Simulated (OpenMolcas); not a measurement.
# Re⁴⁺ among point charges: CASSCF and CASPT2 levels and susceptibility

How does a field of 4 point charges split the states of Re⁴⁺, and what χT follows?

Method: state-averaged CASSCF and CASPT2, spin-orbit coupling by RASSI with atomic mean-field integrals. Code: OpenMolcas 26.06.

## 1. What is computed

```
Species                           : Re⁴⁺ (rhenium, Z = 75, 71 electrons)
Basis                             : ANO-RCC-VTZP [8s7p5d3f2g1h], 104 functions
Scalar Hamiltonian                : DKH2, point nucleus
Inactive shells                   : 1s 2s 2p 3s 3p 3d 4s 4p 4d 4f 5s 5p
Active space                      : 3 electrons in 5 orbitals (5d)
Some configurations of this space : 5d³
Orbitals                          : optimised for each spin and parity, averaged over all roots
```

Outer shells as boxes (Hund's rule):

5d3
```
5d [↑ ][↑ ][↑ ][  ][  ]
```

The ion sits among 4 point charges of -1.5 e arranged as a tetrahedron (Td), 1.99 Å from the ion.

Each step is its own input file, run in one work folder so that later steps find the files of earlier ones. Labels, J, g values, rates, χT and fits are worked out afterwards by a script from the matrices that RASSI stores.

## 2. One- and two-electron integrals

Contents of a.inp:

```
&GATEWAY
Coord
1

Re 0.0 0.0 0.0
Basis=ANO-RCC-VTZP
Group=NoSym
NoMove
AngMom=0.0 0.0 0.0
AMFI
XField
4 Angstrom 0
1.148927 1.148927 1.148927 -1.500000
1.148927 -1.148927 -1.148927 -1.500000
-1.148927 1.148927 -1.148927 -1.500000
-1.148927 -1.148927 1.148927 -1.500000
&SEWARD
```

Launch:

```console
> OMP_NUM_THREADS=1 MOLCAS_MEM=1689 MOLCAS_PROJECT=a pymolcas a.inp > a.log
```

The log of the run:

```text
Basis set label: RE.ANO-RCC...8S7P5D3F2G1H.

      Electronic valence basis set:
      ------------------
      Associated Effective Charge  75.000000 au
      Associated Actual Charge     75.000000 au
      Nuclear Model: Point charge

      Shell  nPrim  nBasis  Cartesian Spherical Contaminant
         s      24       8        X
         p      21       7        X
         d      15       5                 X
         f      11       3                 X
         g       4       2                 X
         h       2       1                 X
                  Relativistic Douglas-Kroll-Hess integrals:
                    - DKH order of Hamiltonian: 2
                    - DKH order of Properties : 0
                  Atomic mean-field integrals
```

## 3. CASSCF: quartets, 10 roots

Contents of a.inp:

```
&RASSCF
FileOrb=start.orb
Symmetry=1
Spin=4
nActEl=3 0 0
Inactive=34
Ras2=5
CIRoot=10 10 1
SDav=10
CIMx=300
Iter=120 100
PrWF=0.3
OrbListing=Nothing
MaxOrb=0
>>> COPY $Project.JobIph JOB001
```

start.orb holds the contracted functions of the basis, ordered by shell, or the orbitals of the step before.

The log of the run, cut to the lines that bear on the results:

```text
[...]
      Number of active orbitals                  5
[...]
      Spin quantum number                      1.5
[...]
      Active orbitals                            5
[...]
      Number of CSFs                            10
      Number of root(s) required                10
[...]
      Convergence after 10 iterations
[...]
      Natural orbitals and occupation numbers for root  1
      sym 1:   0.054911   0.945089   1.000000   0.054911   0.945089
      Natural orbitals and occupation numbers for root  2
      sym 1:   0.053118   0.053118   0.946882   0.946882   1.000000
      Natural orbitals and occupation numbers for root  3
      sym 1:   0.030560   0.969440   0.969440   0.030560   1.000000
::    RASSCF root number  1 Total energy: -16679.76739648
::    RASSCF root number  2 Total energy: -16679.76739648
::    RASSCF root number  3 Total energy: -16679.76739648
[...]
::    RASSCF root number  7 Total energy: -16679.73875541
::    RASSCF root number  8 Total energy: -16679.69969065
::    RASSCF root number  9 Total energy: -16679.69969065
::    RASSCF root number 10 Total energy: -16679.69969065
```

## 4. CASSCF: doublets, 40 roots

Contents of a.inp:

```
&RASSCF
FileOrb=start.orb
Symmetry=1
Spin=2
nActEl=3 0 0
Inactive=34
Ras2=5
CIRoot=40 40 1
SDav=40
CIMx=300
Iter=120 100
PrWF=0.3
OrbListing=Nothing
MaxOrb=0
>>> COPY $Project.JobIph JOB002
```

Launch:

```console
> OMP_NUM_THREADS=1 MOLCAS_MEM=1689 MOLCAS_PROJECT=a pymolcas a.inp > a.log
```

The log of the run, cut to the lines that bear on the results:

```text
[...]
      Number of active orbitals                  5
[...]
      Spin quantum number                      0.5
[...]
      Active orbitals                            5
[...]
      Number of CSFs                            40
      Number of root(s) required                40
[...]
      Convergence after  7 iterations
[...]
      Natural orbitals and occupation numbers for root  1
      sym 1:   0.083879   0.127917   0.959464   0.085783   1.742957
      Natural orbitals and occupation numbers for root  2
      sym 1:   0.114507   0.070469   1.742957   0.112603   0.959464
      Natural orbitals and occupation numbers for root  3
      sym 1:   0.277849   0.736550   0.478568   0.283209   1.223824
::    RASSCF root number  1 Total energy: -16679.71049429
::    RASSCF root number  2 Total energy: -16679.71049429
::    RASSCF root number  3 Total energy: -16679.70052045
[...]
::    RASSCF root number 27 Total energy: -16679.66147876
::    RASSCF root number 28 Total energy: -16679.66147876
::    RASSCF root number 29 Total energy: -16679.61955422
::    RASSCF root number 30 Total energy: -16679.61955422
```

## 5. RASSI: spin-orbit coupling between the states

Contents of a.inp:

```
&RASSI
NrOfJobIphs=2 10 40
1 2 3 4 5 6 7 8 9 10
1 2 3 4 5 6 7 8 9 10 11 12 13 14 15 16 17 18 19 20 21 22 23 24 25 26 27
28 29 30 31 32 33 34 35 36 37 38 39 40
IphNames
JOB001
JOB002
EJob
SpinOrbit
DIPRint=1.0
SOCoupling=1000.0
Subsets=2
Property=9
'ANGMOM' 1 'ANGMOM' 2 'ANGMOM' 3 'MLTPL  1' 1 'MLTPL  1' 2 'MLTPL  1' 3
'AMFI' 1 'AMFI' 2 'AMFI' 3
SOProperty=3
'ANGMOM' 1 'ANGMOM' 2 'ANGMOM' 3
```

The log of the run, cut to the lines that bear on the results:

```text
SPIN-FREE ENERGIES:
  (Shifted by EMIN (a.u.) =     -16679.7673964835)
 SF State       Relative EMIN(au)   Rel lowest level(eV)    D:o, cm**(-1)      L_eff
     1             0.0000000000        0.0000000000              0.0000         3.0
     2             0.0000000000        0.0000000000              0.0000         3.0
     3             0.0000000000        0.0000000000              0.0000         3.0
     4             0.0131998354        0.3591858208           2897.0290         3.0
     5             0.0131998354        0.3591858208           2897.0290         3.0
     6             0.0131998354        0.3591858208           2897.0290         3.0
     7             0.0286410748        0.7793633488           6285.9893         3.0
    11             0.0569021921        1.5483875274          12488.5876         4.0
    12             0.0569021921        1.5483875274          12488.5876         4.0
    13             0.0668760294        1.8197894674          14677.5919         3.9
[...]
Eigenvalues of complex Hamiltonian:
   -----------------------------------
  (Shifted by EMIN (a.u.) =     -16679.7673964835)
 SO State       Relative EMIN(au)   Rel lowest level(eV)    D:o, cm**(-1)     J-value
     1            -0.0371391156        0.0000000000              0.0000         1.0
     2            -0.0371391156        0.0000000000              0.0000         1.0
     3            -0.0371391156        0.0000000001              0.0000         1.5
     4            -0.0371391156        0.0000000001              0.0000         1.5
     5            -0.0197906822        0.4720749223           3807.5410         2.0
     6            -0.0197906822        0.4720749223           3807.5410         2.0
     7            -0.0128955620        0.6597007028           5320.8450         2.4
     8            -0.0128955620        0.6597007028           5320.8450         1.6
     9            -0.0128955620        0.6597007028           5320.8450         2.4
    10            -0.0128955620        0.6597007028           5320.8450         1.7
    11             0.0038685054        1.1158742137           9000.1325         2.7
[...]
```

These steps took 26 s in all on 1 thread, shared host.

Spin-free states, with their symmetry labels:

```
state  degeneracy  E (cm-1)  free-ion L (%)
  4T1           3         0          F (99)
  4T2           3      2897         F (100)
  4A2           1      6286         F (100)
   2E           2     12489          G (63)
  2T2           3     14678          G (91)
  2T1           3     14774          G (76)
  4T1           3     14860          P (99)
  2A1           1     16544         G (100)
  2T1           3     18494          P (66)
  2T2           3     19769          H (74)
  2T1           3     20053          H (82)
   2E           2     21169          H (75)
  2T1           3     22749          H (62)
   2E           2     23109          D (73)
  2T2           3     23246          D (75)
  2T2           3     32448          F (98)
  2T1           3     32486          F (96)
  2A2           1     33117         F (100)
  2T2           3     50491          D (98)
   2E           2     50761         D (100)
```

With spin-orbit coupling:

| E (cm-1) | Degeneracy | Label | 2S+1 | g |
| --- | --- | --- | --- | --- |
| 0.0 | 4 | Γ8 | 4 |  |
| 3808 | 2 | Γ7 | 4 | 1.99 1.99 1.99 |
| 5321 | 4 | Γ8 | 4 |  |
| 9000 | 4 | Γ8 | 4 |  |
| 9182 | 2 | Γ6 | 4 | 0.98 0.98 0.98 |
| 9263 | 2 | Γ7 | 4 | 3.84 3.84 3.84 |
| 11620 | 2 | Γ6 | 4 | 2.80 2.80 2.80 |
| 12114 | 4 | Γ8 | 4 |  |
| 14312 | 4 | Γ8 | 4 |  |
| 15791 | 4 | Γ8 | 4 |  |
| 17370 | 2 | Γ6 | 4 | 2.24 2.24 2.24 |
| 19802 | 4 | Γ8 | 2 |  |
| 20617 | 2 | Γ7 | 2 | 2.64 2.64 2.64 |
| 20825 | 2 | Γ6 | 2 | 0.41 0.41 0.41 |
| 21546 | 4 | Γ8 | 2 |  |
| 22768 | 2 | Γ6 | 2 | 1.20 1.20 1.20 |
| 23469 | 2 | Γ7 | 4 | 2.57 2.57 2.57 |
| 23501 | 4 | Γ8 | 4 |  |
| 23858 | 4 | Γ8 | 2 |  |
| 27203 | 4 | Γ8 | 2 |  |
| 27838 | 2 | Γ6 | 2 | 1.17 1.17 1.17 |
| 28895 | 4 | Γ8 | 2 |  |
| 29437 | 2 | Γ6 | 2 | 3.57 3.57 3.57 |
| 29965 | 2 | Γ7 | 2 | 3.64 3.64 3.64 |

Principal g values are given for doublets only; a zero marks a field direction without first-order Zeeman splitting.

Powder χT (cm³ K/mol): 0.09 at 2 K, 0.09 at 5 K, 0.09 at 10 K, 0.09 at 20 K, 0.09 at 50 K, 0.10 at 100 K, 0.10 at 150 K, 0.11 at 200 K, 0.11 at 250 K, 0.12 at 300 K.

A ligand-field fit to the states below 45000 cm-1 gives 10Dq = -3489 cm-1, B = 829 cm-1 and C = 3462 cm-1 (C/B = 4.18), with a deviation of 61 cm-1.

Orbitals of the lowest block (energies include the constant potential of the surroundings):

```
shell     space  energy (hartree)  mean occupation  ⟨r²⟩ (bohr²)
   1s  inactive        -2642.9930            2.000      0.000416
   2s  inactive         -463.8961            2.000       0.00679
   2p  inactive         -406.5445            6.000       0.00563
   3s  inactive         -109.7960            2.000        0.0443
   3p  inactive          -92.4689            6.000        0.0450
   3d  inactive          -71.9656           10.000        0.0377
   4s  inactive          -24.1866            2.000         0.220
   4p  inactive          -18.3683            6.000         0.248
   4d  inactive          -10.7580           10.000         0.290
   4f  inactive           -2.2853           14.000         0.401
   5s  inactive           -3.7351            2.000          1.22
   5p  inactive           -2.1218            6.000          1.59
   5d      RAS2                              3.000          2.98
```

## 6. CASPT2: IPEA 0.25, imaginary shift 0.1 (closed shells correlated: 4f 5s 5p)

Contents of a.inp:

```
>>> COPY JOB001 $Project.JobIph
&CASPT2
Multistate=10 1 2 3 4 5 6 7 8 9 10
NoMult
Frozen=23
IPEA=0.25
Imaginary=0.1
MaxIter=60
WThr=0.0 0.3 0.05
PrWF=0.5
NoMix
>>> COPY JOB002 $Project.JobIph
&CASPT2
Multistate=40 1 2 3 4 5 6 7 8 9 10 11 12 13 14 15 16 17 18 19 20 21 22
23 24 25 26 27 28 29 30 31 32 33 34 35 36 37 38 39 40
NoMult
Frozen=23
IPEA=0.25
Imaginary=0.1
MaxIter=60
WThr=0.0 0.3 0.05
PrWF=0.5
NoMix
```

Launch:

```console
> OMP_NUM_THREADS=1 MOLCAS_MEM=1689 MOLCAS_PROJECT=a pymolcas a.inp > a.log
```

The log of the run:

```text
Orbital specifications:
      -----------------------

      Symmetry species                           1
                                                 a
      Frozen orbitals                           23
      Inactive orbitals                         11
      Active orbitals                            5
      Secondary orbitals                        65
      Deleted orbitals                           0
      Number of basis functions                104
Type of calculation                        SS-CASPT2
      Fock operator                              state-specific
      IPEA shift                                 0.25
      Real shift                                 0.00
      Imaginary shift                            0.10
      The input orbitals will be transformed to quasi-canonical
Reference energy:      -16679.7673964835
      E2 (Non-variational):      -1.0950911031
      Shift correction:          -0.0001194929
      E2 (Variational):          -1.0952105959
      Total energy:          -16680.8626070795
      Residual norm:              0.0000000670
      Reference weight:           0.91667
      Contributions to the CASPT2 correlation energy
      Active & Virtual Only:         -0.0139331861
      One Inactive Excited:          -0.1737052110
      Two Inactive Excited:          -0.9074527059
Reference energy:      -16679.7673964835
      E2 (Non-variational):      -1.0951322393
      Shift correction:          -0.0001196824
      E2 (Variational):          -1.0952519217
      Total energy:          -16680.8626484053
      Residual norm:              0.0000000677
      Reference weight:           0.91664
      Contributions to the CASPT2 correlation energy
      Active & Virtual Only:         -0.0139898735
      One Inactive Excited:          -0.1736961713
      Two Inactive Excited:          -0.9074461944
::    CASPT2 Root  1     Total energy: -16680.86260708
::    CASPT2 Root  2     Total energy: -16680.86264841
::    CASPT2 Root  3     Total energy: -16680.86235181
::    CASPT2 Root  4     Total energy: -16680.85022946
::    CASPT2 Root  5     Total energy: -16680.85104553
::    CASPT2 Root  6     Total energy: -16680.85153509
::    CASPT2 Root  7     Total energy: -16680.83367630
::    CASPT2 Root  8     Total energy: -16680.80539181
::    CASPT2 Root  9     Total energy: -16680.80541161
::    CASPT2 Root 10     Total energy: -16680.80522453
Orbital specifications:
      -----------------------

      Symmetry species                           1
                                                 a
      Frozen orbitals                           23
      Inactive orbitals                         11
      Active orbitals                            5
      Secondary orbitals                        65
      Deleted orbitals                           0
      Number of basis functions                104
Type of calculation                        SS-CASPT2
      Fock operator                              state-specific
      IPEA shift                                 0.25
      Real shift                                 0.00
      Imaginary shift                            0.10
      The input orbitals will be transformed to quasi-canonical
Reference energy:      -16679.7104942914
      E2 (Non-variational):      -1.1011046451
      Shift correction:          -0.0001349604
      E2 (Variational):          -1.1012396055
      Total energy:          -16680.8117338969
      Residual norm:              0.0000000443
      Reference weight:           0.91492
      Contributions to the CASPT2 correlation energy
      Active & Virtual Only:         -0.0210247807
      One Inactive Excited:          -0.1709486204
      Two Inactive Excited:          -0.9091312441
Reference energy:      -16679.7104942914
      E2 (Non-variational):      -1.1014065994
      Shift correction:          -0.0001633542
      E2 (Variational):          -1.1015699536
      Total energy:          -16680.8120642451
      Residual norm:              0.0000000523
      Reference weight:           0.91413
      Contributions to the CASPT2 correlation energy
      Active & Virtual Only:         -0.0213244568
      One Inactive Excited:          -0.1709504238
      Two Inactive Excited:          -0.9091317188
::    CASPT2 Root  1     Total energy: -16680.81173390
::    CASPT2 Root  2     Total energy: -16680.81206425
::    CASPT2 Root  3     Total energy: -16680.80591960
::    CASPT2 Root  4     Total energy: -16680.80688827
::    CASPT2 Root  5     Total energy: -16680.80687733
::    CASPT2 Root  6     Total energy: -16680.80537978
::    CASPT2 Root  7     Total energy: -16680.80533583
::    CASPT2 Root  8     Total energy: -16680.80535849
::    CASPT2 Root  9     Total energy: -16680.79893871
::    CASPT2 Root 10     Total energy: -16680.79735196
::    CASPT2 Root 11     Total energy: -16680.79765933
::    CASPT2 Root 12     Total energy: -16680.79758210
::    CASPT2 Root 13     Total energy: -16680.78514231
::    CASPT2 Root 14     Total energy: -16680.78513844
::    CASPT2 Root 15     Total energy: -16680.78520084
::    CASPT2 Root 16     Total energy: -16680.78254075
::    CASPT2 Root 17     Total energy: -16680.78261640
::    CASPT2 Root 18     Total energy: -16680.78277288
::    CASPT2 Root 19     Total energy: -16680.77820094
::    CASPT2 Root 20     Total energy: -16680.77802000
::    CASPT2 Root 21     Total energy: -16680.77203590
::    CASPT2 Root 22     Total energy: -16680.77205200
::    CASPT2 Root 23     Total energy: -16680.77218810
::    CASPT2 Root 24     Total energy: -16680.77266737
::    CASPT2 Root 25     Total energy: -16680.77292260
::    CASPT2 Root 26     Total energy: -16680.77265373
::    CASPT2 Root 27     Total energy: -16680.77259681
::    CASPT2 Root 28     Total energy: -16680.77262002
::    CASPT2 Root 29     Total energy: -16680.73889091
::    CASPT2 Root 30     Total energy: -16680.73906463
```

This run: 96 s of run time, 1 thread, shared host.

SS-CASPT2: lowest energy less the reference's lowest, -1.0951 hartree; reference weights 0.903 to 0.917.

States without spin-orbit coupling:

```
state  degeneracy  E (cm-1)  free-ion L (%)
  4T1           3         0          F (99)
  4T2           3      2546         F (100)
  4A2           1      6334         F (100)
   2E           2     11113          G (63)
  2T2           3     12285          G (91)
  2T1           3     12549          G (76)
  4T1           3     12552          P (99)
  2A1           1     13958         G (100)
  2T1           3     14267          P (66)
  2T2           3     16982          H (74)
  2T1           3     17534          H (82)
   2E           2     18529          H (75)
   2E           2     19696          D (73)
  2T2           3     19733          D (75)
  2T1           3     19850          H (62)
  2T2           3     27110          F (98)
  2T1           3     27117          F (96)
  2A2           1     27677         F (100)
  2T2           3     43318          D (98)
   2E           2     43626         D (100)
```

With spin-orbit coupling:

| E (cm-1) | Degeneracy | Label | 2S+1 | g |
| --- | --- | --- | --- | --- |
| 0 | 4 | Γ8 | 4 |  |
| 4100 | 2 | Γ7 | 4 | 1.99 1.99 1.99 |
| 5480 | 4 | Γ8 | 4 |  |
| 9110 | 4 | Γ8 | 4 |  |
| 9170 | 2 | Γ7 | 4 | 3.78 3.78 3.78 |
| 9230 | 2 | Γ6 | 4 | 1.23 1.23 1.23 |
| 11320 | 2 | Γ6 | 4 | 2.99 2.99 2.99 |
| 11600 | 4 | Γ8 | 4 |  |
| 13500 | 4 | Γ8 | 4 |  |
| 13890 | 4 | Γ8 | 4 |  |
| 14930 | 2 | Γ6 | 4 | 2.11 2.11 2.11 |
| 18850 | 2 | Γ7 | 2 | 2.72 2.72 2.72 |
| 18870 | 4 | Γ8 | 2 |  |
| 19280 | 2 | Γ6 | 2 | 0.41 0.41 0.41 |
| 20050 | 4 | Γ8 | 2 |  |
| 20640 | 2 | Γ6 | 2 | 1.20 1.20 1.20 |
| 21490 | 2 | Γ7 | 4 | 2.57 2.57 2.57 |
| 21550 | 4 | Γ8 | 4 |  |
| 22100 | 4 | Γ8 | 2 |  |
| 24840 | 4 | Γ8 | 2 |  |
| 24960 | 2 | Γ6 | 2 | 1.32 1.32 1.32 |
| 26790 | 4 | Γ8 | 2 |  |
| 27390 | 2 | Γ6 | 2 | 3.55 3.55 3.55 |
| 27510 | 4 | Γ8 | 2 |  |

Powder χT (cm³ K/mol): 0.09 at 2 K, 0.09 at 5 K, 0.09 at 10 K, 0.09 at 20 K, 0.10 at 50 K, 0.10 at 100 K, 0.11 at 150 K, 0.11 at 200 K, 0.12 at 250 K, 0.12 at 300 K.

A ligand-field fit to the states below 45000 cm-1 gives 10Dq = -3286 cm-1, B = 687 cm-1 and C = 3020 cm-1 (C/B = 4.40), with a deviation of 453 cm-1.

## 7. The methods side by side

A. CASSCF
B. SS-CASPT2, IPEA 0.25, imaginary shift 0.1 (closed shells correlated: 4f 5s 5p)

```
method  ground state  first state of that spin (cm-1)  first gap with spin-orbit (cm-1)  χT at 300 K
     A           4T1                         4T2 2897                            3807.5         0.12
     B           4T1                         4T2 2546                            4099.9         0.12
```

## 8. Outcome

```
                                            quantity                                                                           value
                                              method  SS-CASPT2, IPEA 0.25, imaginary shift 0.1 (closed shells correlated: 4f 5s 5p)
                              spin-free ground state                                                 4T1, 3-fold in its orbital part
first state of the same spin within the active space                                                                4T2 at 2550 cm⁻¹
                                        lowest level                                                                       4-fold Γ8
                                          next level                                                                     4099.9 cm⁻¹
                                         χT at 300 K                                                                  0.12 cm³ K/mol
                           effective moment at 300 K                                                                         0.99 μB
```

Cost by method:

```
                                                 method  time of its own steps  time with the reference
                                              A. CASSCF                   26 s                     26 s
B. SS-CASPT2, IPEA 0.25, imaginary shift 0.1, +4f 5s 5p                   96 s                    2 min
```

Times are of one thread on a shared host.

In words: The spin-free ground state (4T1) comes to 99 % from free-ion F terms and keeps the highest spin of the shell. χT at 300 K is 0.12, against 1.88 cm³ K/mol for the spin alone, so spin-orbit coupling lowers it. A ligand-field fit to the states below 45000 cm-1 gives 10Dq = -3286 cm-1, B = 687 cm-1 and C = 3020 cm-1 (C/B = 4.40), with a deviation of 453 cm-1. CASPT2 does not keep the components of a term degenerate, and the means are used. The field of point charges can differ much from that of real complexes. This is an electrostatic model: the charges have no orbitals.
